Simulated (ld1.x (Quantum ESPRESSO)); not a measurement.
**Molybdenum: generating and testing a PAW potential**

Task: generate the file, and judge it by its errors in other configurations, its logarithmic derivatives, its ghosts and its cutoff.

Program: ld1.x (Quantum ESPRESSO) 7.5. Reference atom: PBE, scalar-relativistic, spherical and spin-unpolarised. All values are calculated.

**1. Settings**

The settings as typed:

| Item | Value |
| --- | --- |
| element | molybdenum (Mo, Z = 42) |
| type | PAW |
| frozen core | [Ar] 3d10 |
| valence charge | 14 |
| reference configuration | 4s2 4p6 4d5 5s1 5p0 |
| partial waves | 4s (bound): rcut 1.65, rcutus 2.05 bohr; 5s (bound): rcut 1.65, rcutus 2.05 bohr; 4p (bound): rcut 1.90, rcutus 2.05 bohr; 5p (bound, empty): rcut 1.90, rcutus 2.05 bohr; 4d (bound): rcut 1.65, rcutus 2.30 bohr; 4d channel at 0.6 Ry: rcut 1.65, rcutus 2.30 bohr |
| local potential | all-electron potential smoothed inside 1.60 bohr (lloc = -1) |
| core correction | Bessel-smoothed model core inside 1.55 bohr |
| augmentation charge | BESSEL, radius 1.60 bohr |

The outer shells as boxes (Hund's rule for the drawing; the calculation is spin-unpolarised):

```
[Ar] core
3d [↑↓][↑↓][↑↓][↑↓][↑↓]
4s [↑↓]
4p [↑↓][↑↓][↑↓]
4d [↑ ][↑ ][↑ ][↑ ][↑ ]
5s [↑ ]
5p [  ][  ][  ]
```

The nodes and maxima of the atom's own shells, from an earlier all-electron run, set the scale for the radii.

All-electron outer shells of the reference configuration (PBE, scalar-relativistic, ld1.x):

```csv
shell,level (eV),outermost node (bohr),outermost maximum (bohr)
3p,-379.25,0.17,0.38
3d,-220.98,–,0.32
4s,-64.35,0.51,0.99
4p,-38.49,0.52,1.08
5s,-4.09,1.34,2.93
4d,-3.75,0.53,1.38
5p,-1.04,1.54,4.11
```

**2. The generation run**

Mo.in reads:

```
 &input
   title='Mo', zed=42., rel=1, dft='PBE', iswitch=3,
   config='[Kr] 4d5 5s1 5p0',
   nld=3, rlderiv=2.50, eminld=-7.0, emaxld=5.0, deld=0.02
 /
 &inputp
   pseudotype=3, lpaw=.true., tm=.true., lloc=-1, rcloc=1.60,
   nlcc=.true., new_core_ps=.true., rcore=1.55,
   which_augfun='BESSEL', rmatch_augfun=1.60,
   file_pseudopw='Mo.UPF', file_wfcaegen='ae.wfc', file_wfcncgen='nc.wfc', file_beta='beta', file_chi='chi', file_wfcusgen='us.wfc'
 /
6
4S  1  0   2.00   0.00  1.65  2.05  0.0
5S  2  0   1.00   0.00  1.65  2.05  0.0
4P  2  1   6.00   0.00  1.90  2.05  0.0
5P  3  1   0.00   0.00  1.90  2.05  0.0
4D  3  2   5.00   0.00  1.65  2.30  0.0
4D  3  2   0.00   0.60  1.65  2.30  0.0
 &test
   configts(1)='4s2 4p6 4d5 5s1 5p0'
 /
```

The run is started by

```bash
$ ld1.x < Mo.in > Mo.out
```

Output in Mo.out (without the banner and most projector matrices):

```text
     Program LD1 v.7.5
     --------------------------- All-electron run ----------------------------

     Mo
     scalar relativistic calculation

     atomic number is 42.00
     dft =PBE   lsd =0 sic =0 latt =0  beta=0.20 tr2=1.0E-14
     Exchange-correlation= PBE
                           (   1   4   3   4   0   0   0)
     mesh =1229 r(mesh) = 100.71859 a.u. xmin = -7.00 dx = 0.01250
     1 Ry =  13.60569312 eV, c = 137.03599908

     n l     nl                  e(Ry)          e(Ha)          e(eV)
     1 0     1S 1( 2.00)     -1456.9408      -728.4704    -19822.6900
     2 0     2S 1( 2.00)      -205.7692      -102.8846     -2799.6323
     2 1     2P 1( 6.00)      -183.9502       -91.9751     -2502.7696
     3 0     3S 1( 2.00)       -35.0245       -17.5123      -476.5332
     3 1     3P 1( 6.00)       -27.8740       -13.9370      -379.2445
     4 0     4S 1( 2.00)        -4.7294        -2.3647       -64.3466
     4 1     4P 1( 6.00)        -2.8286        -1.4143       -38.4852
     3 2     3D 1(10.00)       -16.2417        -8.1208      -220.9794
     4 2     4D 1( 5.00)        -0.2758        -0.1379        -3.7528
     5 0     5S 1( 1.00)        -0.3003        -0.1502        -4.0863
     5 1     5P 1( 0.00)        -0.0767        -0.0383        -1.0434

     final scf error:  3.0E-18 reached in  30 iterations

     Etot =   -8097.243804 Ry,   -4048.621902 Ha, -110168.614337 eV

     Ekin =    8348.961097 Ry,    4174.480548 Ha,  113593.402581 eV
     Encl =  -19514.479581 Ry,   -9757.239791 Ha, -265508.020635 eV
     Eh   =    3315.195666 Ry,    1657.597833 Ha,   45105.534870 eV
     Exc  =    -246.920985 Ry,    -123.460493 Ha,   -3359.531153 eV

     normalization and overlap integrals

     s(1S/1S) =  1.000000  <r> =   0.0352  <r2> =    0.0017  r(max) =   0.0229
     s(2S/2S) =  1.000000  <r> =   0.1537  <r2> =    0.0279  r(max) =   0.1303
     s(2P/2P) =  1.000000  <r> =   0.1340  <r2> =    0.0219  r(max) =   0.1041
     s(3S/3S) =  1.000000  <r> =   0.4289  <r2> =    0.2107  r(max) =   0.3819
     s(3P/3P) =  1.000000  <r> =   0.4306  <r2> =    0.2158  r(max) =   0.3771
     s(4S/4S) =  1.000000  <r> =   1.1075  <r2> =    1.3914  r(max) =   0.9874
     s(4P/4P) =  1.000000  <r> =   1.2378  <r2> =    1.7597  r(max) =   1.0777
     s(3D/3D) =  1.000000  <r> =   0.4153  <r2> =    0.2074  r(max) =   0.3246
     s(4D/4D) =  1.000000  <r> =   1.9997  <r2> =    5.0758  r(max) =   1.3838
     s(5S/5S) =  1.000000  <r> =   3.5954  <r2> =   14.9208  r(max) =   2.9295
     s(5P/5P) =  1.000000  <r> =   5.3883  <r2> =   34.4647  r(max) =   4.1055

     ------------------------ End of All-electron run ------------------------

     --------------------- Generating PAW atomic setup --------------------

      Generating local potential from pseudized AE potential:
      Matching radius rcloc =   1.6000

      Local pseudo, rcloc= 1.588 Estimated cut-off energy=     9.98 Ry

      Computing core charge for nlcc:

       r > 1.57 : true rho core
      Core charge pseudized with two Bessel functions
      Integrated core pseudo-charge :   0.22
      Wfc-us  4S rcutus= 2.039  Estimated cut-off energy=    13.64 Ry
      Wfc-us  5S rcutus= 2.039  Estimated cut-off energy=    27.87 Ry
      Wfc-us  4P rcutus= 2.039  Estimated cut-off energy=    20.60 Ry
      Wfc-us  5P rcutus= 2.039  Estimated cut-off energy=    38.31 Ry
      Wfc-us  4D rcutus= 2.310  Estimated cut-off energy=    21.65 Ry
      Wfc-us  4D rcutus= 2.310  Estimated cut-off energy=    30.92 Ry

     Required augmentation: BESSEL   radius:    1.600000
     Suggested rho cutoff for augmentation:  38.41 Ry

     Estimated PAW energy = -363.114694 Ryd

     The PAW screened D coefficients
     4.76257     4.64119     0.00000     0.00000     0.00000     0.00000
     4.64119     2.92098     0.00000     0.00000     0.00000     0.00000
     0.00000     0.00000    -0.01315     0.75817     0.00000     0.00000
     0.00000     0.00000     0.75817     0.26876     0.00000     0.00000
     0.00000     0.00000     0.00000     0.00000    -0.17468    -0.04512
     0.00000     0.00000     0.00000     0.00000    -0.04512     0.00468

     The PAW descreened D coefficients (US)
     4.09159     0.86434     0.00000     0.00000     0.00000     0.00000
     0.86434    -0.09497     0.00000     0.00000     0.00000     0.00000
     0.00000     0.00000     3.02907    -0.40270     0.00000     0.00000
     0.00000     0.00000    -0.40270    -0.61209     0.00000     0.00000
     0.00000     0.00000     0.00000     0.00000     2.66697     1.83826
     0.00000     0.00000     0.00000     0.00000     1.83826     1.25452

     ------------------- End of pseudopotential generation -------------------

     [... the all-electron block is printed once more ...]


     Computing logarithmic derivative in   2.50578
     Computing logarithmic derivative in   2.50578
     Computing the partial wave expansion
     R is outside the sphere for l=    0 j= 0.00
     R is outside the sphere for l=    0 j= 0.00
     R is outside the sphere for l=    1 j= 0.00
     R is outside the sphere for l=    1 j= 0.00
     R is outside the sphere for l=    2 j= 0.00
     R is outside the sphere for l=    2 j= 0.00

     ---------------------- Testing the pseudopotential ----------------------

     Mo
     scalar relativistic calculation

     atomic number is 42.00   valence charge is 14.00
     dft = SLA  PW   PBX  PBC   lsd =0 sic =0 latt =0  beta=0.20 tr2=1.0E-14
     mesh =1229 r(mesh) = 100.71859 xmin = -7.00 dx = 0.01250

     n l     nl             e AE (Ry)        e PS (Ry)    De AE-PS (Ry)
     1 0     4S   1( 2.00)       -4.72938       -4.72937       -0.00001
     2 1     4P   1( 6.00)       -2.82861       -2.82860       -0.00001
     3 2     4D   1( 5.00)       -0.27582       -0.27582       -0.00001
     2 0     5S   1( 1.00)       -0.30034       -0.30033       -0.00000
     3 1     5P   1( 0.00)       -0.07669       -0.07669       -0.00000

     eps = 2.1E-16  iter =  6

     Etot =   -8097.243804 Ry,   -4048.621902 Ha, -110168.614337 eV
     Etotps =  -363.114691 Ry,    -181.557345 Ha,   -4940.427051 eV

     Ekin =     191.876865 Ry,      95.938433 Ha,    2610.617748 eV
     Encl =    -420.869680 Ry,    -210.434840 Ha,   -5726.223704 eV
     Ehrt =     112.799153 Ry,      56.399576 Ha,    1534.710660 eV
     Ecxc =    -246.921030 Ry,    -123.460515 Ha,   -3359.531755 eV
     (Ecc =      -0.135766 Ry,      -0.067883 Ha,      -1.847185 eV)

     ---------------------- End of pseudopotential test ----------------------
```

Run time: 1.9 s. Hardware: 1 thread of Neoverse-V2, shared host. This counts the later configuration tests of the new file too.

Partial waves on a coarse radial grid (AE all-electron, PS pseudo):

```csv
r (bohr),4s AE,4s PS,4d AE,4d PS
0.115,0.3698,0.2216,-0.1576,0.0010
0.230,-0.3377,0.4325,-0.3326,0.0082
0.345,-0.5845,0.6230,-0.2937,0.0267
0.460,-0.2355,0.7847,-0.1222,0.0600
0.575,0.2750,0.9112,0.0873,0.1097
0.690,0.6995,0.9985,0.2832,0.1747
0.805,0.9669,1.0453,0.4447,0.2519
0.920,1.0879,1.0531,0.5668,0.3361
1.035,1.0985,1.0255,0.6514,0.4215
1.150,1.0378,0.9680,0.7040,0.5015
1.265,0.9378,0.8879,0.7312,0.5704
1.380,0.8214,0.7928,0.7393,0.6239
1.495,0.7033,0.6906,0.7335,0.6593
1.610,0.5921,0.5883,0.7180,0.6764
1.725,0.4921,0.4918,0.6960,0.6765
1.840,0.4049,0.4052,0.6698,0.6631
1.955,0.3306,0.3306,0.6411,0.6400
2.070,0.2682,0.2682,0.6112,0.6115
2.185,0.2165,0.2165,0.5810,0.5812
2.300,0.1740,0.1740,0.5511,0.5511
2.415,0.1394,0.1394,0.5218,0.5218
2.530,0.1113,0.1113,0.4934,0.4934
2.645,0.0887,0.0887,0.4662,0.4662
2.760,0.0705,0.0705,0.4400,0.4400
2.875,0.0560,0.0560,0.4151,0.4151
2.990,0.0444,0.0444,0.3914,0.3914
```

(Part 1 of 2 ends here.)
